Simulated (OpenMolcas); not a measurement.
# Si: a chain of runs

We compute a series of 9 runs (ROHF/def2-SVP, CASSCF(4,4)/def2-SVP, CASPT2(4,4)/def2-SVP, CASPT2[IPEA 0](4,4)/def2-SVP, SC-NEVPT2(4,4)/def2-SVP, PC-NEVPT2(4,4)/def2-SVP, MC-PDFT[tPBE](4,4)/def2-SVP, MC-PDFT[ftPBE](4,4)/def2-SVP, and more) of Si. 

The calculation is run with OpenMolcas 26.06.

70 further runs of the same task are left out: 70 set aside as unsound or not needed.

## Step 1: The energy at ROHF/def2-SVP (run 1)

Input file step1.inp:

```
* Si Hartree-Fock
&gateway
baslib
$CurrDir
coord
1
angstrom
Si       0.000000       0.000000       0.000000
basis
def2-SVP
group
NoSym
&seward
&scf
uhf
spin
3
prorbitals
1 1
&rasscf
fileorb
$Project.UnaOrb
spin
3
nactel
2 0 0
inactive
6
ras2
2
outorbitals
Canonical
orblisting
Nothing
```

The basis set def2-SVP is read from a file made from the Basis Set Exchange's data (not shown).

Launch:

```bash
$ export MOLCAS_MEM=1860
$ pymolcas step1.inp > step1.log
```

Standard output:

```text
--- Start Module: gateway ---
[...]
--- Stop Module: gateway /rc=_RC_ALL_IS_WELL_ ---
[...]
      Basis functions           18
[...]
--- Start Module: scf ---
[...]
       Convergence after  19 Iterations
[...]
::    Total SCF energy                               -288.7531284762
[...]
      Total spin, S                                     1.0029663277
[...]
--- Stop Module: scf /rc=_RC_ALL_IS_WELL_ ---
--- Start Module: rasscf ---
[...]
      Number of active orbitals                  2
[...]
      Spin quantum number                      1.0
[...]
      Active orbitals                            2
[...]
      Number of CSFs                             1
[...]
      Number of root(s) required                 1
[...]
      Convergence after  7 iterations
[...]
      printout of CI-coefficients larger than  0.05 for root  1
      energy=    -288.749819
      conf/sym  11     Coeff  Weight
             1  uu   1.00000 1.00000
      Natural orbitals and occupation numbers for root  1
      sym 1:   1.000000   1.000000
      ************************************************************************************************************************
      *                                                    Final results                                                     *
[...]
::    RASSCF root number  1 Total energy:   -288.74981915
[...]
      Total electronic charge=   14.000000
      Total            charge=   -0.000000
[...]
      Dipole Moment (debye):
      Origin of the operator (angstrom)=    0.0000    0.0000    0.0000
                   X=  4.3230E-16               Y=  7.4237E-16               Z=  4.7805E-16           Total=  9.8312E-16
      Quadrupole Moment (debye*angstrom):
[...]
--- Stop Module: rasscf /rc=_RC_ALL_IS_WELL_ ---
[...]
```

Wall time 3.3 s (1 thread of Intel Xeon Platinum 8259CL at 2.50GHz (Skylake/Cascade Lake), shared host); peak memory 0.37 GiB.

## Step 2: The Si atom: a single-point energy at CASSCF(4,4)/def2-SVP (run 2)

Input file step2.input:

```
&GATEWAY
BasLib = $CurrDir
Coord
1
angstrom
Si       0.000000       0.000000       0.000000
Basis = def2-SVP
Group = NoSym
&SEWARD
&RASSCF
FileOrb = $CurrDir/step1.RasOrb
Spin = 3
Nactel = 4 0 0
Inactive = 5
Ras2 = 4
OrbListing = Nothing
OrbAppear = Compact
```

The basis set def2-SVP is read from a file made from the Basis Set Exchange's data (not shown).

Launch:

```bash
$ export MOLCAS_MEM=1860
$ pymolcas step2.input > step2.log
```

Standard output:

```text
--- Start Module: gateway ---
[...]
--- Stop Module: gateway /rc=_RC_ALL_IS_WELL_ ---
--- Start Module: seward ---
[...]
      Basis functions           18
--- Stop Module: seward /rc=_RC_ALL_IS_WELL_ ---
--- Start Module: rasscf ---
[...]
      Number of active orbitals                  4
[...]
      Spin quantum number                      1.0
[...]
      Active orbitals                            4
[...]
      Number of CSFs                            15
[...]
      Number of root(s) required                 1
[...]
      Convergence after  8 iterations
[...]
      printout of CI-coefficients larger than  0.05 for root  1
      energy=    -288.762931
      conf/sym  1111     Coeff  Weight
             1  2uu0  -0.99000 0.98010
            15  0uu2   0.14108 0.01990
      Natural orbitals and occupation numbers for root  1
      sym 1:   1.960195   1.000000   1.000000   0.039805
      ************************************************************************************************************************
      *                                                    Final results                                                     *
[...]
::    RASSCF root number  1 Total energy:   -288.76293124
[...]
      Total electronic charge=   14.000000
      Total            charge=   -0.000000
[...]
      Dipole Moment (debye):
      Origin of the operator (angstrom)=    0.0000    0.0000    0.0000
                   X=  4.3370E-16               Y=  7.5099E-16               Z=  4.5000E-16           Total=  9.7703E-16
      Quadrupole Moment (debye*angstrom):
[...]
--- Stop Module: rasscf /rc=_RC_ALL_IS_WELL_ ---
[...]
```

Run time: 2.3 s. Hardware: 1 thread of Intel Xeon Platinum 8259CL at 2.50GHz (Skylake/Cascade Lake), shared host; peak memory 0.37 GiB.

Runs 3 to 8 aren't shown in full; the table further down has their settings and results.

## Step 3: The Si atom: the energy at MRCI(4,4)/def2-SVP (run 9)

Input file step9.input:

```
&GATEWAY
BasLib=$CurrDir
Coord
1
angstrom
Si       0.000000       0.000000       0.000000
Basis=def2-SVP
Group=NoSym
&SEWARD
&RASSCF
FileOrb=$CurrDir/step2.RasOrb
Spin=3
Nactel=4 0 0
Inactive=5
Ras2=4
OrbListing=Nothing
OrbAppear=Compact
&MOTRA
LumOrb
Frozen=5
&GUGA
Electrons=4
Spin=3
Inactive=0
Active=4
CIAll=1
&MRCI
SDCI
```

The basis set def2-SVP is read from a file made from the Basis Set Exchange's data (not shown).

Run the same way, it converges to -288.81516 Eh (log not shown).

## Step 4: All runs side by side

| run | level | active rule | inactive | energy (Eh) | dipole moment (D) of the reference | wall time |
| --- | --- | --- | --- | --- | --- | --- |
| 1 | ROHF/def2-SVP | – | – | -288.749819 | 0.00 | 3.3 s |
| 2 | CASSCF(4,4)/def2-SVP | full valence | 5 | -288.762931 | 0.00 | 2.3 s |
| 3 | CASPT2(4,4)/def2-SVP | full valence | 5 | -288.799603 | 0.00 | 2.3 s |
| 4 | CASPT2[IPEA 0](4,4)/def2-SVP | full valence | 5 | -288.806299 | 0.00 | 2.2 s |
| 5 | SC-NEVPT2(4,4)/def2-SVP | full valence | 5 | -288.802254 | 0.00 | 2.4 s |
| 6 | PC-NEVPT2(4,4)/def2-SVP | full valence | 5 | -288.802372 | 0.00 | 2.2 s |
| 7 | MC-PDFT[tPBE](4,4)/def2-SVP | full valence | 5 | -289.118385 | 0.00 | 2.6 s |
| 8 | MC-PDFT[ftPBE](4,4)/def2-SVP | full valence | 5 | -289.183402 | 0.00 | 2.7 s |
| 9 | MRCI(4,4)/def2-SVP | full valence | 5 | -288.815157 | 0.00 | 2.7 s |

## Step 5: Summary of results

| quantity | value |
| --- | --- |
| Si atom, run 9: total energy | -288.81516 Eh |
| Si atom, run 9: dipole moment (CASSCF density) | 0.00 D |

**Reading.** Below the ROHF energy at the same shape and in the same basis (def2-SVP): CASSCF(4,4) -13.1 mEh; CASPT2(4,4) -49.8 mEh; CASPT2[IPEA 0](4,4) -56.5 mEh; SC-NEVPT2(4,4) -52.4 mEh; PC-NEVPT2(4,4) -52.6 mEh; MRCI(4,4) -65.3 mEh. Active-space methods hold only the correlation inside their space unless a perturbation or CI step follows. All runs together took 23 s, the longest 3.3 s.
